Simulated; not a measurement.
# LuTe (rocksalt): exact exchange against the cheap answer, part 3 of 4

Aim: see how the gap and pressure of LuTe (rocksalt) move with the amount and range of exact exchange, and what each run costs.

DFT at several levels, plane waves, PAW. The steps go on from the part before.

## (4) HSE06 form (fraction 0.4)

input.yaml

```yaml
crystal:
  lattice:
    - [0.0, 2.9804994433, 2.9804994433]
    - [2.9804994433, 0.0, 2.9804994433]
    - [2.9804994433, 2.9804994433, 0.0]
  atoms:
    - { symbol: Lu, position: [0.5, 0.5, 0.5] }
    - { symbol: Te, position: [0.0, 0.0, 0.0] }
basis:
  ecutwfc: 420
  ecutrho_ratio: 4
kpoints:
  mp_grid: { grid: [6, 6, 6] }
hamiltonian:
  xc: { preset: hse06, exx: { coeff: 0.4, omega: 0.20787 } }
scf:
  occupations: { method: gaussian, width: 0.05 }
  n_extra_bands: 9
output:
  forces: true
  stress: true
  eigenvalues: true
  populations: true
  hubbard: { sites: [{ species: Lu, l: f }] }
  dos: { projected: true, de: 0.02 }
  write_density: true
  write_potential: true
  elf: true
  volumetric_format: npy
```

Run with:

```console
dft run input.yaml --threads 4 --pin off --max-ram 6144MiB --backend cpu --events-out ev --progress --plain --runs-dir out
```

The program printed:

```text
Warning: output.stress: scf.convergence.dr2_threshold = 1e-7 eV (the SCF's general default) is looser than the 2e-10 eV advised for a printed stress (1e-10 eV for each atom of the cell: 2). What an SCF threshold leaves in a stress goes as its square root, and in the free energy as the threshold itself, and one threshold admits the most on a small cell: of the crystals measured, under no hybrid functional and no lock of the moments, on runs that ended without the residual-converged pass, on stresses that held no estimate of that error, the worst erred by over 100 MPa in a component at 1e-7 eV an atom and by under 5 at 1e-10. Set scf.convergence.dr2_threshold to 2e-10 eV or tighter. The threshold is an SCF's pass mark: one that does not reach it within its budget of iterations ends unconverged, or closes short of it on a stop that the run arms, and scf.convergence.dr2_threshold's page says what that costs each kind of run
Warning: output.stress: scf.exx.energy_threshold = 1e-6 eV is looser than the 2e-8 eV advised for a stress under a hybrid functional (1e-8 eV for each atom of the cell: 2). Every SCF of the exchange loop can meet its threshold on dr2 while the loop round them stops early: no threshold on dr2 bounds what that leaves in the stress. Set scf.exx.energy_threshold to 2e-8 eV or tighter. The threshold is the loop's pass mark: a loop that does not reach it within its budget of cycles ends unconverged, and scf.exx.energy_threshold's page has the law
Warning: RAYON_NUM_THREADS=4 ignored (pool sized by the plan → 4); use --threads N
Lu: projections on atomic orbitals take those of the free atom [Kr 4d10] 4f14 5s2 5p6 5d1 6s2, of charge +0.00 (hamiltonian.pseudopotentials.projection_atoms); the dataset's partial waves leave at most 5.1e-5 of an orbital's norm unspanned inside its sphere
scf.n_extra_bands = 9 over 21 filled bands (N_el = 41.0): the run solves 30 bands
Engine: dft, x86_64-unknown-linux-gnu
Pseudopotentials: kind: paw
Pseudopotential: Lu, paw, valence charge 25, recommended cutoff 420 eV (normal), Lu.paw
Pseudopotential: Te, paw, valence charge 16, recommended cutoff 420 eV (normal), Te.paw
Functional definition: unnamed
  parameter a_1 = 0.4
  parameter omega_1 = 0.20787/angstrom
  exchange = pbe_x + (-a_1)*pbe_x_sr(omega_1) + a_1*exact_x_sr(omega_1)
  correlation = pbe_c
Crystal: 2 atoms, lattice volume = 52.954 Å³
Basis set: ecut = 420 eV, 1037 PW (Γ), exchange–correlation on 60×60×60 points (8 copies of the dense FFT grid, shifted against one another)
Bands: 30, of which v1, the nominal top of the filled ones, is band 21 counted from 1 (20 counted from 0)
Symmetry: 48 space group operations
Space group: Fm-3m (ITA 225), of the structure as read, at distance tolerance 3.8e-5 Å
k-points: 16 of 216
Non-local potential: Lu, projectors of the file, l = 0: 3, l = 1: 2, l = 2: 2, l = 3: 3
Non-local potential: Te, projectors of the file, l = 0: 2, l = 1: 2, l = 2: 2, l = 3: 2
PAW form: soft (Blöchl's): semilocal exchange-correlation on the pseudo side does not see the compensation charge
PAW frozen core: Lu, regenerated for the run's functional, and the local potential with it (the file was generated under x = pbe(κ = 0.804, μ = 0.2195149727645171), c = pbe(β = 0.06672455060314922))
PAW frozen core: Te, regenerated for the run's functional, and the local potential with it (the file was generated under x = pbe(κ = 0.804, μ = 0.2195149727645171), c = pbe(β = 0.06672455060314922))
PAW one-centre angular grid: Lu, 590 points (default); XC on 96 Gauss nodes
PAW one-centre angular grid: Te, 590 points (default); XC on 64 Gauss nodes
Initial density: superposition of atomic densities (neutral atoms: chi_scale 0, normalization atom), corrected by the library's trained network
Initial wavefunctions: pseudopotential atomic-orbital guess
Functional: x = pbe(κ = 0.804, μ = 0.2195149727645171), c = pbe(β = 0.06672455060314922), warm-up for x = pbe(κ = 0.804, μ = 0.2195149727645171) + 0.4 (exact − pbe) at short range (hse, ω = 0.20787 Å⁻¹), c = pbe(β = 0.06672455060314922)
SCF iter   1: F=—  HF=-21714.446461 eV  |F-HF|=—  |Δ(HF+E_count)|=         —  Δρ=2.80e-3  dr2=4.03e-3  ethr=1.77e-3  ⟨swp⟩=9.6  Hψ=2106  notcnv=0
preconditioner: auto → none  [insulator: Δε(μ)=0.099 eV  Ē_g=11.117 eV  σ=0.050 eV  W_gap=0.57  n_scr=14 (ndim 8)  ℏωp=24.5 eV  f_vac=0.000  D(μ)=1.84/eV (n_scr^D=14)]
SCF iter   2: F=—  HF=-21714.445793 eV  |F-HF|=—  |Δ(HF+E_count)|=   6.68e-4  Δρ=2.22e-3  dr2=2.37e-3  ethr=9.82e-6  ⟨swp⟩=4.5  Hψ=1484  notcnv=0  defer=2
iter 3 solved again at ethr=1.26e-7 eV; its pass at ethr=5.77e-6 eV (dr2=5.15e-5 eV) is discarded
SCF iter   3: F=—  HF=-21714.443528 eV  |F-HF|=—  |Δ(HF+E_count)|=   2.26e-3  Δρ=4.14e-4  dr2=5.13e-5  ethr=1.26e-7  ⟨swp⟩=2.4  Hψ=2043  notcnv=0  defer=1
SCF iter   4: F=—  HF=-21714.443573 eV  |F-HF|=—  |Δ(HF+E_count)|=   4.45e-5  Δρ=6.32e-5  dr2=2.09e-6  ethr=1.25e-7  ⟨swp⟩=3.1  Hψ=883  notcnv=0  defer=1
SCF iter   5: F=—  HF=-21714.443573 eV  |F-HF|=—  |Δ(HF+E_count)|=   4.03e-7  Δρ=1.54e-5  dr2=6.89e-8  ethr=5.09e-9  ⟨swp⟩=4.0  Hψ=1210  notcnv=0
SCF iter   6: F=—  HF=-21714.443573 eV  |F-HF|=—  |Δ(HF+E_count)|=   1.45e-8  Δρ=2.31e-6  dr2=8.87e-10  ethr=1.68e-10  ⟨swp⟩=4.1  Hψ=1126  notcnv=0
SCF iter   7: F=-21714.443573 eV  HF=-21714.443573 eV  |F-HF|=1.09e-11  |Δ(HF+E_count)|=  5.46e-11  Δρ=3.45e-7  dr2=1.60e-11  ethr=2.16e-12  ⟨swp⟩=4.0  Hψ=1227  notcnv=0
SCF 1 converged in 7 iterations: F = -21714.443573 eV  dr2 = 1.60e-11
Initial density: handed on by an earlier stage of this run
Initial wavefunctions: those handed on with the density
Functional: x = pbe(κ = 0.804, μ = 0.2195149727645171) + 0.4 (exact − pbe) at short range (hse, ω = 0.20787 Å⁻¹), c = pbe(β = 0.06672455060314922)
Exchange kernel: α = 0.4000, screened, ω = 0.2079 Å⁻¹, Wigner–Seitz truncation, v(0) = 1046.7973 eV·Å³, q-mesh 6×6×6, nearest image of the exchange supercell L = 25.29 Å, pair-density grid 18×18×18, without the augmentation charges, whose exchange is taken in its separable form by FFT convolution over the k-point mesh (sized by the pseudopotential files, 24×24×24 at the most), smooth part of the exact exchange by density-matrix convolution
Frozen-core exchange: fock
iter 1 solved again at ethr=6.21e-5 eV; its pass at ethr=1.00e-1 eV (dr2=2.55e-2 eV) is discarded
SCF iter   1: F=—  HF=-21721.902428 eV  |F-HF|=—  |Δ(HF+E_count)|=         —  Δρ=1.41e-2  dr2=6.55e-2  ethr=6.21e-5  ⟨swp⟩=5.0  Hψ=2630  notcnv=0
eigensolver tolerance schedule calibrated: the retry pair's looser diagonalisation under-reported the residual by θ = 0.56 (0.17/decade); ethr = c·dr2/N_el runs at the constant in force after the calibration composes with the one it found (an armed cap, an earlier calibration), c = 3.3e-2
preconditioner: auto → none  [insulator: Δε(μ)=0.250 eV  Ē_g=16.223 eV  σ=0.050 eV  W_gap=0.66  n_scr=14 (ndim 8)  ℏωp=24.5 eV  f_vac=0.000  D(μ)=1.81/eV (n_scr^D=14)]
[... 1 line left out ...]
SCF iter   3: F=—  HF=-21721.764851 eV  |F-HF|=—  |Δ(HF+E_count)|=   2.61e-2  Δρ=1.99e-3  dr2=1.95e-3  ethr=2.32e-5  ⟨swp⟩=4.0  Hψ=1368  notcnv=0
SCF iter   4: F=—  HF=-21721.764512 eV  |F-HF|=—  |Δ(HF+E_count)|=   3.38e-4  Δρ=6.99e-4  dr2=1.95e-4  ethr=1.15e-6  ⟨swp⟩=4.0  Hψ=1215  notcnv=0
SCF iter   5: F=-21721.764584 eV  HF=-21721.764585 eV  |F-HF|=8.88e-7  |Δ(HF+E_count)|=   7.25e-5  Δρ=1.20e-4  dr2=4.50e-6  ethr=1.07e-7  ⟨swp⟩=4.1  Hψ=1326  notcnv=0
SCF 2 stopped early in 5 iterations: F = -21721.764584 eV  dr2 = 4.50e-6
hybrid outer 1: dexx = +4.286e-2 eV, tail = 2.88e-3 eV
Exchange kernel: α = 0.4000, screened, ω = 0.2079 Å⁻¹, Wigner–Seitz truncation, v(0) = 1046.7973 eV·Å³, q-mesh 6×6×6, nearest image of the exchange supercell L = 25.29 Å, pair-density grid 18×18×18, without the augmentation charges, whose exchange is taken in its separable form by FFT convolution over the k-point mesh (sized by the pseudopotential files, 24×24×24 at the most), smooth part of the exact exchange by density-matrix convolution
Frozen-core exchange: fock
SCF iter   1: F=—  HF=-21721.762290 eV  |F-HF|=—  |Δ(HF+E_count)|=         —  Δρ=1.28e-4  dr2=1.16e-5  ethr=3.52e-5  ⟨swp⟩=2.0  Hψ=960  notcnv=0
preconditioner: auto → none  [insulator: Δε(μ)=0.258 eV  Ē_g=15.494 eV  σ=0.050 eV  W_gap=0.66  n_scr=14 (ndim 8)  ℏωp=24.5 eV  f_vac=0.000  D(μ)=1.80/eV (n_scr^D=14)]
SCF iter   2: F=—  HF=-21721.762308 eV  |F-HF|=—  |Δ(HF+E_count)|=   1.79e-5  Δρ=8.55e-5  dr2=2.97e-6  ethr=2.33e-8  ⟨swp⟩=4.2  Hψ=1509  notcnv=0  defer=1
SCF iter   3: F=—  HF=-21721.762308 eV  |F-HF|=—  |Δ(HF+E_count)|=   4.71e-7  Δρ=1.22e-5  dr2=8.36e-8  ethr=7.10e-9  ⟨swp⟩=3.1  Hψ=1001  notcnv=0
SCF iter   4: F=-21721.762307 eV  HF=-21721.762308 eV  |F-HF|=2.46e-7  |Δ(HF+E_count)|=   1.65e-8  Δρ=1.41e-5  dr2=8.05e-8  ethr=1.35e-10  ⟨swp⟩=4.1  Hψ=1538  notcnv=0
SCF 3 stopped early in 4 iterations: F = -21721.762307 eV  dr2 = 8.05e-8
hybrid outer 2: dexx = +1.182e-5 eV, tail = 1.83e-6 eV, Δε = 1.27e-2 eV (about 9.51e-4 eV left of the loop's levels)
Exchange kernel: α = 0.4000, screened, ω = 0.2079 Å⁻¹, Wigner–Seitz truncation, v(0) = 1046.7973 eV·Å³, q-mesh 6×6×6, nearest image of the exchange supercell L = 25.29 Å, pair-density grid 18×18×18, without the augmentation charges, whose exchange is taken in its separable form by FFT convolution over the k-point mesh (sized by the pseudopotential files, 24×24×24 at the most), smooth part of the exact exchange by density-matrix convolution
Frozen-core exchange: fock
SCF iter   1: F=—  HF=-21721.762306 eV  |F-HF|=—  |Δ(HF+E_count)|=         —  Δρ=7.82e-6  dr2=1.93e-8  ethr=2.24e-8  ⟨swp⟩=4.1  Hψ=1004  notcnv=0
SCF iter   2: F=—  HF=-21721.762306 eV  |F-HF|=—  |Δ(HF+E_count)|=   8.67e-8  Δρ=6.03e-6  dr2=1.15e-8  ethr=4.27e-11  ⟨swp⟩=5.1  Hψ=1321  notcnv=0  defer=1
SCF iter   3: F=-21721.762306 eV  HF=-21721.762306 eV  |F-HF|=2.71e-9  |Δ(HF+E_count)|=   3.32e-9  Δρ=3.19e-6  dr2=2.13e-9  ethr=2.65e-11  ⟨swp⟩=3.2  Hψ=1008  notcnv=0  defer=2
SCF 4 converged in 3 iterations: F = -21721.762306 eV  dr2 = 2.13e-9
  Residual-converged pass: ⟨swp⟩=2.9  Hψ=918  notcnv=0  max |occ|·‖R‖ = 2.4e-6 eV (tolerance 2.4e-6 eV)  dr2=2.13e-9  dr2_onsite=1.70e-9  max |Δocc| = 5.9e-12
hybrid outer 3: dexx = +3.465e-8 eV, tail = 1.66e-8 eV, Δε = 1.14e-3 eV (about 1.87e-4 eV left of the loop's levels)
hybrid SCF converged: 3 outer / 12 inner (+7 warm-up), last move |dexx| = 3.46e-8 eV, tail = 1.66e-8 eV
Stability not checked: this state was not tested for a lower state beside it, because the functional holds exact exchange (a hybrid, or Hartree-Fock), whose exchange loop this test does not read (fock_operator; see scf.lower_state_search)
Free energy (F): -21721.762306 eV
Frozen-core exchange: fock
Harris-Foulkes:  -21721.762306 eV  (|F-HF|=2.71e-9)
Internal energy: -21721.760052 eV  (E = F + TS)
E sigma→0 (E₀):  -21721.761179 eV
Entropy (-TS):   -0.002254 eV (-1.127 meV/atom)
Fermi energy:    15.443809 eV
--- Per-component energies (eV) ---
  E_band       = -343.685926
  E_kinetic    = 596.041668
  E_local      = -7868.699342  (includes V_loc(G=0)·N_el)
  E_nonlocal   = 245.531156
  E_hartree    = 3605.995032
  E_xc         = -233.341191
  E_vxc        = -244.211978  (∫ρ·V_xc dr)
  E_exx        = -243.396027  (= α·E_x^exact, valence–valence)
  E_paw        = -11894.569082  (= ΣΔE_a)
  E_vpaw       = 202.458270  (= ΣTr[D̂ρ^β])
  E_aug_tail   = -0.000113  (compensation charges beyond the density's cutoff)
  E_ewald      = -5931.671631
  E_core_change = 2.349477  (= ΣΔE_core)
  E_smearing   = -0.002254  (= −TS)
  E_closure    = 0.000000  (closes the sum)
  Σ components = -21721.762306   (vs F -21721.762306, Δ=0.00e0)
--- Forces (eV/Å), atoms counted from 1 ---
  atom   1  Lu     0.00000000     0.00000000    -0.00000000
  atom   2  Te     0.00000000    -0.00000000    -0.00000000
  max |Σ_I F_I| component: 1.08e-28 eV/Å
--- Stress (GPa, compression-positive) ---
        2.126654       0.000000       0.000000
       -0.000000       2.126654      -0.000000
       -0.000000      -0.000000       2.126654
  P = ⅓ Tr σ = 2.1267 GPa (21.267 kbar)
--- Band table (eV; the first three rows and the last of 16) ---
  k-point 0: bands = ["-47.7060", "-27.4014", "-27.4014", "-27.3757", "-27.3757", "-27.3757", "-16.2811", "-16.2811", "-16.2811", "-1.2738", "3.7831", "3.7831", "3.7831", "3.8111", "3.8295", "3.8295", "3.8295", "12.1622", "12.1622", "12.1622", "15.1855", "15.1855", "15.1855", "16.2000", "16.2000", "17.0401", "21.0405", "26.6779", "26.6779", "26.6779"]
  k-point 1: bands = ["-47.7051", "-27.4017", "-27.4017", "-27.3754", "-27.3752", "-27.3752", "-16.3168", "-16.2811", "-16.2811", "-0.9393", "3.7867", "3.7909", "3.7909", "3.8141", "3.8252", "3.8252", "3.8297", "10.1728", "11.2692", "11.2692", "15.4687", "15.7369", "15.7369", "17.5268", "17.5268", "18.8212", "22.1892", "24.0895", "25.1325", "25.1325"]
  k-point 2: bands = ["-47.7034", "-27.4025", "-27.4025", "-27.3749", "-27.3741", "-27.3741", "-16.3872", "-16.2810", "-16.2810", "-0.1355", "3.8070", "3.8070", "3.8089", "3.8176", "3.8176", "3.8218", "3.8300", "7.6274", "10.1734", "10.1734", "15.9533", "16.9822", "16.9822", "19.6259", "19.9197", "19.9197", "22.7944", "22.7944", "22.9730", "25.5470"]
  k-point 15: bands = ["-47.7013", "-27.4009", "-27.3996", "-27.3755", "-27.3730", "-27.3717", "-16.3815", "-16.3459", "-16.3228", "0.2868", "3.8029", "3.8065", "3.8100", "3.8132", "3.8156", "3.8261", "3.8276", "8.3285", "9.2611", "9.3196", "14.8638", "16.6684", "17.9814", "18.9743", "19.2794", "20.7800", "23.5369", "24.3850", "24.7752", "26.7489"]
--- Löwdin populations: 2 sites ---
  site symbol       q [e]
     0     Lu     24.8612
     1     Te     16.0418
  spilling = 0.002365 (of n_electrons = 41.000000)
--- Occupation matrices: 1 shell (Löwdin-built; ε = 2.00e-2, provisional) ---
  Lu0 f_4F: site group Oh (m-3m)
  Lu0 f_4F -      Tr n = 6.9987  λ = 1.000 1.000 1.000 1.000 1.000 1.000 1.000  [7× z3 0.14 (T1u 0.43) T1u(0.43)]
  Tr n, λ and their labels are of the run-group-symmetrised matrices; stabiliser: 96 of 96 elements of G0×{1,Θ} (closed), max defect 5.7e-15 at τ = 4.2e-3
```

It took 36 s on 4 threads of Intel Xeon Platinum 8259CL at 2.50GHz (Skylake/Cascade Lake), shared host; peak memory 2.1 GiB.

In short: volume 26.477 Å³/atom, pressure 2.13 GPa, no gap.

The density of states, summed over windows 1 eV wide (Fermi level at zero):

| from | to | total | Lu 5d | Te 5p | Lu 6s |
| --- | --- | --- | --- | --- | --- |
| -7 | -6 | 0.86 | 0.17 | 0.63 | 0.03 |
| -6 | -5 | 2.68 | 0.66 | 1.95 | 0.02 |
| -5 | -4 | 0.68 | 0.14 | 0.52 | 0.00 |
| -4 | -3 | 0.06 | 0.01 | 0.05 | 0.00 |
| -3 | -2 | 0.02 | 0.02 | 0.00 | 0.00 |
| -2 | -1 | 0.25 | 0.21 | 0.02 | 0.01 |
| -1 | 0 | 0.65 | 0.52 | 0.05 | 0.03 |
| 0 | 1 | 1.19 | 0.86 | 0.06 | 0.13 |
| 1 | 2 | 2.04 | 1.30 | 0.10 | 0.38 |
| 2 | 3 | 2.38 | 1.74 | 0.13 | 0.22 |
| 3 | 4 | 2.84 | 1.83 | 0.28 | 0.09 |
| 4 | 5 | 1.64 | 0.61 | 0.18 | 0.10 |
| 5 | 6 | 0.99 | 0.21 | 0.08 | 0.05 |

Below -7 eV the file holds 1.7 more states, down to its end at -10 eV.


The maps below are laid out on this run's own conventional cell (a, b, c = 5.961, 5.961, 5.961 Å).

Density in a lattice plane of the grid's cell (edges 5.96 and 5.96 Å, at 0.000 of the third edge), which holds Lu and Te.

Ten even steps from ' ' (0.09 e/Å³) to '@' (47.66 e/Å³):
```
::..                ..==++==..                ..
                      ......                    
                                                
                                                
                                                
                                                
                                                
....                                          ..
++==..                ..::..                ..==
@@**::              ..::--::..              ::**
++==..                ..::..                ..==
....                                          ..
                                                
                                                
                                                
                                                
                                                
                      ......                    
::..                ..==++==..                ..
--::..              ::**@@**::              ..::
```
Columns run along the first of these edges and rows up along the second, over one cell in 24 and 20 even steps from the bottom left corner. Atoms in the plane (fractional): Lu at (0.00, 0.50), Lu at (0.50, 0.00), Te at (0.00, 0.00), Te at (0.50, 0.50).

ELF in the same plane.

Ten even steps from '0' (0.02) to '9' (0.86):
```
002467412799999721476420
224577411489998411477542
556776310134543101367765
777764211001110011246777
444432223444444432223444
110011246777777764211001
543101367765556776310134
998411477542224577411489
999721476420002467412799
999831476410401467413899
999721476420002467412799
998411477542224577411489
543101367765556776310134
110011246777777764211001
444432223444444432223444
777764211001110011246777
556776310134543101367765
224577411489998411477542
002467412799999721476420
401467413899999831476410
```
Columns run along the first of these edges and rows up along the second, over one cell in 24 and 20 even steps from the bottom left corner. Atoms in the plane (fractional): Lu at (0.00, 0.50), Lu at (0.50, 0.00), Te at (0.00, 0.00), Te at (0.50, 0.50).

Both are smooth fields of the valence electrons: close to the nuclei they are not physical.

Maxima of ELF outside the ion cores: 0.69 beside Te, off the lines to its neighbours, 1.3 Å from Te; 0.66 on the Te–Lu line, 1.3 Å from Te.

(Continued in part 4 of 4.)
